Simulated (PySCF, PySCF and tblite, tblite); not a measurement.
**C₈H₁₁F: conformers and averaged spectra**

Aim: find the conformers of C₈H₁₁F (`FC1=CCCC12CCC2`), weigh them, and average their properties.

Programs: PySCF 2.14.0 with density-fitted response routines of our own, and tblite 0.8.0. All values are computed, except where a source is named. Atoms count from 0 throughout.

## 1. The starting structure

20 atoms, charge 0, multiplicity 1; geometry from: MMFF94s geometry.

Bonds of the start (Å): C1–C2 1.32, C1–C5 1.48, C2–C3 1.50, C2–H9 1.09, C3–C4 1.54, C3–H10 1.08, C3–H11 1.10, C4–C5 1.52, C4–H12 1.09, C4–H13 1.09, C5–C6 1.55, C5–C8 1.56, C6–C7 1.54, C6–H14 1.10, C6–H15 1.09, C7–C8 1.54, C7–H16 1.09, C7–H17 1.09, C8–H18 1.09, C8–H19 1.10, F0–C1 1.35.

## 2. GFN2-xTB relaxation, conformer 1

What the job is given:

```
{"job": {"xc": "GFN2-xTB", "basis": "xTB", "kind": "relax"}, "charge": 0, "multiplicity": 1}
F     -0.084200     0.999300     2.260400
C     -0.632700     0.495800     1.132000
C     -1.926700     0.484900     0.886600
C     -2.234600    -0.124400    -0.451500
C     -0.914300    -0.818400    -0.814900
C      0.140800    -0.107600     0.024700
C      1.409600    -0.915100     0.409500
C      2.250800     0.359500     0.177000
C      1.100900     0.874600    -0.711400
H     -2.690000     0.898200     1.547600
H     -2.506000     0.641600    -1.169600
H     -3.053400    -0.861300    -0.381800
H     -0.723000    -0.756600    -1.887800
H     -0.963600    -1.880300    -0.555400
H      1.443100    -1.307800     1.433500
H      1.644600    -1.728800    -0.272600
H      3.202800     0.207600    -0.329900
H      2.410200     0.945400     1.077100
H      1.236600     0.656800    -1.770900
H      0.883800     1.947100    -0.605800
```

On the command line:

```
> OMP_NUM_THREADS=1 python ens_run.py task.json out
```

This one command runs the whole study; its stages follow in the order run.

Log:

```text
step      E/eV     max force
  0    -746.83762    1.797
  1    -746.90870    0.689
  2    -746.92421    0.424
  3    -746.94040    0.340
  4    -746.94717    0.230
  5    -746.95091    0.173
  6    -746.95316    0.158
  7    -746.95517    0.108
  8    -746.95664    0.117
  9    -746.95783    0.087
 10    -746.95870    0.076
 11    -746.95938    0.058
 12    -746.96005    0.082
 13    -746.96090    0.098
 14    -746.96199    0.110
 15    -746.96321    0.096
 16    -746.96431    0.061
 17    -746.96515    0.051
 18    -746.96574    0.061
 19    -746.96619    0.062
 20    -746.96661    0.046
 21    -746.96704    0.051
 22    -746.96752    0.062
 23    -746.96804    0.070
 24    -746.96853    0.053
 25    -746.96900    0.048
 26    -746.96954    0.065
 27    -746.97030    0.080
 28    -746.97138    0.084
 29    -746.97270    0.072
 30    -746.97399    0.090
 31    -746.97512    0.085
 32    -746.97621    0.088
 33    -746.97730    0.073
 34    -746.97818    0.062
 35    -746.97883    0.052
 36    -746.97932    0.053
 37    -746.97973    0.052
 38    -746.98005    0.040
 39    -746.98031    0.038
 40    -746.98031    0.038
 41    -746.98042    0.027
 42    -746.98060    0.021
 43    -746.98063    0.019
 44    -746.98071    0.018
 45    -746.98075    0.022
 46    -746.98079    0.016
 47    -746.98082    0.013
 48    -746.98084    0.009
 49    -746.98087    0.011
 50    -746.98089    0.011
 51    -746.98092    0.012
 52    -746.98095    0.011
 53    -746.98097    0.012
 54    -746.98099    0.011
 55    -746.98102    0.012
 56    -746.98105    0.012
 57    -746.98107    0.009
 58    -746.98109    0.008
 59    -746.98110    0.008
 60    -746.98111    0.007
 61    -746.98112    0.006
 62    -746.98113    0.005
 63    -746.98113    0.006
 64    -746.98114    0.006
 65    -746.98114    0.003
```

Gain 0.144 eV; displacement 0.17 Å root mean square.

GFN2-xTB relaxation, conformer 2:

What the job is given:

```
{"job": {"xc": "GFN2-xTB", "basis": "xTB", "kind": "relax"}, "charge": 0, "multiplicity": 1}
F      0.276700    -2.632300     0.143300
C      0.704800    -1.358700     0.089100
C      2.008700    -1.036800     0.028500
C      2.187600     0.455700    -0.040000
C      0.805300     0.999800     0.353200
C     -0.160900    -0.167400     0.083500
C     -1.449300    -0.223700     0.935800
C     -2.159700     0.519600    -0.204000
C     -1.077800    -0.041800    -1.156000
H      2.803500    -1.750200    -0.004000
H      2.472400     0.749700    -1.045400
H      2.950100     0.788900     0.671900
H      0.554800     1.904600    -0.214200
H      0.808400     1.269000     1.407600
H     -1.844900    -1.228500     1.113000
H     -1.432500     0.305200     1.907800
H     -2.148000     1.609400    -0.103800
H     -3.190600     0.187700    -0.416400
H     -0.755400     0.651000    -1.937100
H     -1.358400    -0.990300    -1.615900
```

Log:

```text
step      E/eV     max force
  0    -746.78465    2.298
  1    -746.86245    1.955
  2    -746.90137    0.390
  3    -746.92136    0.333
  4    -746.93485    0.217
  5    -746.94063    0.178
  6    -746.94517    0.146
  7    -746.94730    0.116
  8    -746.94915    0.107
  9    -746.95038    0.081
 10    -746.95126    0.066
 11    -746.95186    0.062
 12    -746.95243    0.080
 13    -746.95317    0.090
 14    -746.95432    0.118
 15    -746.95601    0.139
 16    -746.95802    0.119
 17    -746.95983    0.102
 18    -746.96121    0.113
 19    -746.96232    0.105
 20    -746.96353    0.083
 21    -746.96499    0.082
 22    -746.96654    0.089
 23    -746.96791    0.083
 24    -746.96900    0.084
 25    -746.96987    0.057
 26    -746.97060    0.056
 27    -746.97147    0.074
 28    -746.97267    0.098
 29    -746.97414    0.099
 30    -746.97558    0.095
 31    -746.97681    0.107
 32    -746.97795    0.097
 33    -746.97908    0.086
 34    -746.97998    0.060
 35    -746.98055    0.049
 36    -746.98084    0.062
 37    -746.98117    0.040
 38    -746.98143    0.027
 39    -746.98143    0.027
 40    -746.98151    0.022
 41    -746.98171    0.024
 42    -746.98176    0.024
 43    -746.98191    0.021
 44    -746.98198    0.027
 45    -746.98203    0.017
 46    -746.98207    0.016
 47    -746.98212    0.014
 48    -746.98216    0.014
 49    -746.98219    0.013
 50    -746.98222    0.011
 51    -746.98225    0.013
 52    -746.98229    0.014
 53    -746.98232    0.014
 54    -746.98235    0.013
 55    -746.98237    0.009
 56    -746.98239    0.009
 57    -746.98240    0.007
 58    -746.98241    0.007
 59    -746.98241    0.007
 60    -746.98242    0.009
 61    -746.98243    0.007
 62    -746.98243    0.005
 63    -746.98244    0.006
 64    -746.98244    0.006
 65    -746.98245    0.008
 66    -746.98246    0.010
 67    -746.98248    0.011
 68    -746.98249    0.009
 69    -746.98251    0.009
 70    -746.98252    0.008
 71    -746.98254    0.009
 72    -746.98255    0.009
 73    -746.98256    0.006
 74    -746.98257    0.006
 75    -746.98258    0.006
 76    -746.98259    0.007
 77    -746.98259    0.008
 78    -746.98260    0.008
 79    -746.98261    0.008
 80    -746.98262    0.008
 81    -746.98263    0.010
 82    -746.98264    0.010
 83    -746.98266    0.009
 84    -746.98267    0.010
 85    -746.98269    0.010
 86    -746.98270    0.008
 87    -746.98272    0.008
 88    -746.98273    0.006
 89    -746.98274    0.006
 90    -746.98274    0.007
 91    -746.98275    0.008
 92    -746.98276    0.009
 93    -746.98277    0.009
 94    -746.98278    0.008
 95    -746.98280    0.007
 96    -746.98281    0.007
 97    -746.98281    0.006
 98    -746.98282    0.008
 99    -746.98283    0.007
100    -746.98284    0.004
```

Hardware: 1 thread of Intel Xeon 6975P-C, shared host.

Relaxing gained 0.198 eV and moved the atoms by 0.23 Å on average (rms).

## 3. Shieldings, conformer 1: wB97X-D/pcSseg-1 in acetone

What the job is given:

```
{"job": {"xc": "wB97X-D", "basis": "pcSseg-1", "solvent": "acetone", "kind": "nmr", "pop": true}, "charge": 0, "multiplicity": 1}
F     -0.113024     1.062041     2.186792
C     -0.692203     0.511695     1.105293
C     -1.990978     0.464665     0.865835
C     -2.252402    -0.196107    -0.452883
C     -0.882457    -0.778939    -0.851910
C      0.162714    -0.076768     0.026586
C      1.388706    -0.882363     0.505633
C      2.311130     0.266603     0.074294
C      1.126052     0.946241    -0.625095
H     -2.773203     0.853527     1.491554
H     -2.599487     0.543984    -1.178827
H     -3.020735    -0.966502    -0.376247
H     -0.674547    -0.643961    -1.912067
H     -0.862558    -1.848813    -0.638306
H      1.396806    -1.125239     1.566385
H      1.535443    -1.794066    -0.070194
H      3.142214    -0.011965    -0.569595
H      2.690886     0.841286     0.915701
H      1.154208     0.859503    -1.709370
H      0.948289     1.985858    -0.356615
```

Log:

```text
coarse grid: 16600 points
cycle   1  E = -410.9752212171  dE =  1.802e+00  |g| = 4.893e-01  |ddm| = 4.073e+00
cycle   2  E = -410.9892363673  dE = -1.402e-02  |g| = 4.764e-01  |ddm| = 6.701e-01
cycle   3  E = -411.0243903358  dE = -3.515e-02  |g| = 5.287e-02  |ddm| = 3.115e-01
cycle   4  E = -411.0248877594  dE = -4.974e-04  |g| = 2.316e-02  |ddm| = 5.972e-02
cycle   5  E = -411.0250065409  dE = -1.188e-04  |g| = 5.246e-03  |ddm| = 2.637e-02
cycle   6  E = -411.0250128330  dE = -6.292e-06  |g| = 1.326e-03  |ddm| = 6.263e-03
final grid: 160360 points
cycle   7  E = -411.0920919321  dE = -2.861e-04  |g| = 7.311e-03  |ddm| = 6.824e-02
cycle   8  E = -411.0920952828  dE = -3.351e-06  |g| = 7.172e-03  |ddm| = 1.516e-02
cycle   9  E = -411.0921027413  dE = -7.459e-06  |g| = 7.999e-04  |ddm| = 5.062e-03
cycle  10  E = -411.0921028816  dE = -1.402e-07  |g| = 3.883e-04  |ddm| = 1.706e-03
cycle  11  E = -411.0921029176  dE = -3.609e-08  |g| = 5.847e-05  |ddm| = 4.324e-04
cycle  12  E = -411.0921029193  dE = -1.700e-09  |g| = 2.310e-05  |ddm| = 1.710e-04
cycle  13  E = -411.0921029195  dE = -1.751e-10  |g| = 7.547e-06  |ddm| = 4.949e-05
converged SCF energy = -411.0921029195

GIAO shielding tensors (ppm)
atom      isotropic    diamagn.    paramagn.     s11        s22        s33       span
  0 F      321.919     477.211    -155.292    219.880    316.604    429.274    209.393
  1 C        8.299     250.053    -241.754    -92.099     48.666     68.330    160.430
  2 C       78.383     259.995    -181.611     -9.394     98.268    146.276    155.670
  3 C      159.683     248.903     -89.220    143.446    160.949    174.654     31.208
  4 C      145.904     244.490     -98.586    121.532    140.043    176.138     54.606
  5 C      140.135     249.417    -109.282    129.377    142.105    148.923     19.546
  6 C      156.620     248.892     -92.273    139.156    149.445    181.258     42.102
  7 C      172.652     252.156     -79.503    163.893    172.696    181.369     17.476
  8 C      153.005     248.561     -95.557    137.667    141.882    179.465     41.797
  9 H       26.664      30.861      -4.198     24.197     25.633     30.161      5.964
 10 H       29.373      29.840      -0.467     25.441     26.922     35.756     10.314
 11 H       29.606      29.253       0.353     25.153     27.049     36.616     11.463
 12 H       29.667      31.198      -1.531     25.500     29.247     34.253      8.752
 13 H       29.772      31.178      -1.406     24.896     29.630     34.791      9.895
 14 H       29.538      31.099      -1.561     26.704     27.341     34.569      7.865
 15 H       29.726      31.512      -1.785     26.360     28.497     34.322      7.963
 16 H       30.028      29.428       0.600     26.069     26.842     37.173     11.103
 17 H       29.887      30.467      -0.580     26.434     27.857     35.371      8.937
 18 H       29.533      31.656      -2.123     26.086     28.511     34.004      7.918
 19 H       29.597      31.215      -1.619     27.108     27.304     34.378      7.270
```

Wall time 43 s (1 thread of Intel Xeon 6975P-C, shared host).

This run: HOMO -8.60 eV, LUMO 2.62 eV; dipole 2.17 D.

## 4. Single-point energy, conformer 1: B3LYP/def2-SVP in acetone

The job, as its differences from that of step 3:

```diff
@@ -1,2 +1,2 @@
-{"job": {"xc": "wB97X-D", "basis": "pcSseg-1", "solvent": "acetone", "kind": "nmr", "pop": true}, "charge": 0, "multiplicity": 1}
+{"job": {"xc": "B3LYP", "basis": "def2-SVP", "solvent": "acetone", "kind": "sp"}, "charge": 0, "multiplicity": 1}
 F     -0.113024     1.062041     2.186792
```

Log:

```text
coarse grid: 16600 points
cycle   1  E = -410.8112051515  dE =  1.227e+00  |g| = 5.826e-01  |ddm| = 4.997e+00
cycle   2  E = -410.7734781099  dE =  3.773e-02  |g| = 7.364e-01  |ddm| = 1.489e+00
cycle   3  E = -410.8869303605  dE = -1.135e-01  |g| = 8.414e-02  |ddm| = 8.006e-01
cycle   4  E = -410.8882949931  dE = -1.365e-03  |g| = 4.026e-02  |ddm| = 1.335e-01
cycle   5  E = -410.8886864720  dE = -3.915e-04  |g| = 9.014e-03  |ddm| = 5.509e-02
cycle   6  E = -410.8887029840  dE = -1.651e-05  |g| = 3.909e-03  |ddm| = 1.397e-02
cycle   7  E = -410.8887065652  dE = -3.581e-06  |g| = 7.562e-04  |ddm| = 4.707e-03
final grid: 160360 points
cycle   8  E = -410.9668505164  dE = -5.837e-05  |g| = 8.039e-03  |ddm| = 6.194e-02
cycle   9  E = -410.9668377070  dE =  1.281e-05  |g| = 1.130e-02  |ddm| = 2.273e-02
cycle  10  E = -410.9668659221  dE = -2.822e-05  |g| = 9.296e-04  |ddm| = 1.374e-02
cycle  11  E = -410.9668660796  dE = -1.575e-07  |g| = 1.759e-04  |ddm| = 1.148e-03
cycle  12  E = -410.9668660851  dE = -5.462e-09  |g| = 5.964e-05  |ddm| = 2.676e-04
cycle  13  E = -410.9668660859  dE = -8.232e-10  |g| = 1.745e-05  |ddm| = 8.350e-05
converged SCF energy = -410.9668660859
```

It took 13 s on 1 thread of Intel Xeon 6975P-C, shared host.

This run: HOMO -6.41 eV, LUMO 0.77 eV; dipole 1.88 D.

## 5. Shieldings, conformer 2: wB97X-D/pcSseg-1 in acetone

What the job is given:

```
{"job": {"xc": "wB97X-D", "basis": "pcSseg-1", "solvent": "acetone", "kind": "nmr", "pop": false}, "charge": 0, "multiplicity": 1}
F      0.102025    -2.542395     0.033819
C      0.684488    -1.329915     0.051663
C      1.984881    -1.097415     0.013653
C      2.247451     0.377455     0.016034
C      0.871304     0.998043     0.327411
C     -0.169651    -0.102520     0.070192
C     -1.420607    -0.102252     0.973663
C     -2.282973     0.341048    -0.216105
C     -1.097287     0.085886    -1.156109
H      2.767691    -1.831922    -0.035790
H      2.617708     0.692043    -0.963330
H      2.999714     0.654971     0.755502
H      0.678087     1.885143    -0.272985
H      0.831455     1.288954     1.378231
H     -1.669515    -1.097792     1.336405
H     -1.381600     0.583795     1.817582
H     -2.569504     1.389394    -0.166208
H     -3.170135    -0.258845    -0.404485
H     -0.825772     0.902898    -1.821183
H     -1.202907    -0.825897    -1.740996
```

Log:

```text
coarse grid: 16600 points
cycle   1  E = -410.9756296250  dE =  1.802e+00  |g| = 4.890e-01  |ddm| = 4.082e+00
cycle   2  E = -410.9891861157  dE = -1.356e-02  |g| = 4.791e-01  |ddm| = 6.775e-01
cycle   3  E = -411.0247027272  dE = -3.552e-02  |g| = 5.189e-02  |ddm| = 3.149e-01
cycle   4  E = -411.0251838434  dE = -4.811e-04  |g| = 2.294e-02  |ddm| = 5.868e-02
cycle   5  E = -411.0252992477  dE = -1.154e-04  |g| = 5.403e-03  |ddm| = 2.631e-02
cycle   6  E = -411.0253058938  dE = -6.646e-06  |g| = 1.301e-03  |ddm| = 6.297e-03
final grid: 160360 points
cycle   7  E = -411.0922615107  dE = -2.688e-04  |g| = 7.041e-03  |ddm| = 6.964e-02
cycle   8  E = -411.0922649313  dE = -3.421e-06  |g| = 6.806e-03  |ddm| = 1.527e-02
cycle   9  E = -411.0922719956  dE = -7.064e-06  |g| = 7.735e-04  |ddm| = 5.057e-03
cycle  10  E = -411.0922721180  dE = -1.224e-07  |g| = 4.080e-04  |ddm| = 1.690e-03
cycle  11  E = -411.0922721562  dE = -3.821e-08  |g| = 5.274e-05  |ddm| = 4.384e-04
cycle  12  E = -411.0922721574  dE = -1.195e-09  |g| = 2.416e-05  |ddm| = 1.571e-04
cycle  13  E = -411.0922721575  dE = -1.568e-10  |g| = 6.127e-06  |ddm| = 4.191e-05
converged SCF energy = -411.0922721575

GIAO shielding tensors (ppm)
atom      isotropic    diamagn.    paramagn.     s11        s22        s33       span
  0 F      323.145     477.209    -154.064    219.836    321.280    428.318    208.482
  1 C        9.943     250.506    -240.563    -89.281     49.272     69.838    159.119
  2 C       77.950     259.829    -181.878    -10.512     97.809    146.554    157.065
  3 C      159.725     248.743     -89.018    143.574    160.689    174.912     31.338
  4 C      146.096     244.106     -98.010    125.396    137.201    175.691     50.295
  5 C      140.690     249.522    -108.832    128.876    139.075    154.119     25.243
  6 C      156.417     248.422     -92.004    132.682    156.854    179.716     47.034
  7 C      173.357     252.595     -79.237    164.981    171.858    183.234     18.253
  8 C      155.470     248.237     -92.767    137.682    148.806    179.922     42.240
  9 H       26.668      30.700      -4.033     24.136     25.654     30.213      6.077
 10 H       29.335      29.851      -0.516     25.350     26.908     35.747     10.397
 11 H       29.541      29.272       0.269     25.038     27.005     36.581     11.543
 12 H       29.449      31.132      -1.683     25.346     29.139     33.862      8.516
 13 H       29.687      31.158      -1.470     24.718     29.548     34.796     10.078
 14 H       29.233      31.276      -2.043     26.296     27.954     33.449      7.153
 15 H       30.054      31.301      -1.247     26.689     27.976     35.497      8.808
 16 H       29.877      30.458      -0.581     26.442     27.418     35.770      9.327
 17 H       30.072      29.506       0.566     26.149     27.035     37.032     10.883
 18 H       29.822      31.500      -1.678     26.294     28.084     35.089      8.795
 19 H       29.481      31.399      -1.918     26.819     27.971     33.651      6.832
```

Run time: 38 s. Hardware: 1 thread of Intel Xeon 6975P-C, shared host.

Key values: HOMO -8.60 eV, LUMO 2.56 eV; dipole 2.13 D.

## 6. Single-point energy, conformer 2: B3LYP/def2-SVP in acetone

The job, as its differences from that of step 5:

```diff
@@ -1,2 +1,2 @@
-{"job": {"xc": "wB97X-D", "basis": "pcSseg-1", "solvent": "acetone", "kind": "nmr", "pop": false}, "charge": 0, "multiplicity": 1}
+{"job": {"xc": "B3LYP", "basis": "def2-SVP", "solvent": "acetone", "kind": "sp"}, "charge": 0, "multiplicity": 1}
 F      0.102025    -2.542395     0.033819
```

Log:

```text
coarse grid: 16600 points
cycle   1  E = -410.8124157872  dE =  1.226e+00  |g| = 5.822e-01  |ddm| = 5.008e+00
cycle   2  E = -410.7730431014  dE =  3.937e-02  |g| = 7.412e-01  |ddm| = 1.569e+00
cycle   3  E = -410.8879231496  dE = -1.149e-01  |g| = 8.355e-02  |ddm| = 8.633e-01
cycle   4  E = -410.8892841674  dE = -1.361e-03  |g| = 3.942e-02  |ddm| = 1.338e-01
cycle   5  E = -410.8896584841  dE = -3.743e-04  |g| = 9.242e-03  |ddm| = 5.552e-02
cycle   6  E = -410.8896763877  dE = -1.790e-05  |g| = 3.821e-03  |ddm| = 1.450e-02
cycle   7  E = -410.8896798409  dE = -3.453e-06  |g| = 7.683e-04  |ddm| = 4.726e-03
final grid: 160360 points
cycle   8  E = -410.9670244716  dE = -6.072e-05  |g| = 7.837e-03  |ddm| = 6.070e-02
cycle   9  E = -410.9670121123  dE =  1.236e-05  |g| = 1.102e-02  |ddm| = 2.279e-02
cycle  10  E = -410.9670392843  dE = -2.717e-05  |g| = 8.961e-04  |ddm| = 1.384e-02
cycle  11  E = -410.9670394296  dE = -1.453e-07  |g| = 1.923e-04  |ddm| = 1.271e-03
cycle  12  E = -410.9670394358  dE = -6.182e-09  |g| = 7.690e-05  |ddm| = 3.181e-04
cycle  13  E = -410.9670394372  dE = -1.424e-09  |g| = 2.164e-05  |ddm| = 1.072e-04
cycle  14  E = -410.9670394373  dE = -1.065e-10  |g| = 7.402e-06  |ddm| = 2.805e-05
converged SCF energy = -410.9670394373
```

Run time: 13 s. Hardware: 1 thread of Intel Xeon 6975P-C, shared host.

In short: HOMO -6.41 eV, LUMO 0.71 eV; dipole 1.85 D.

(Part 1 of 2 ends here.)
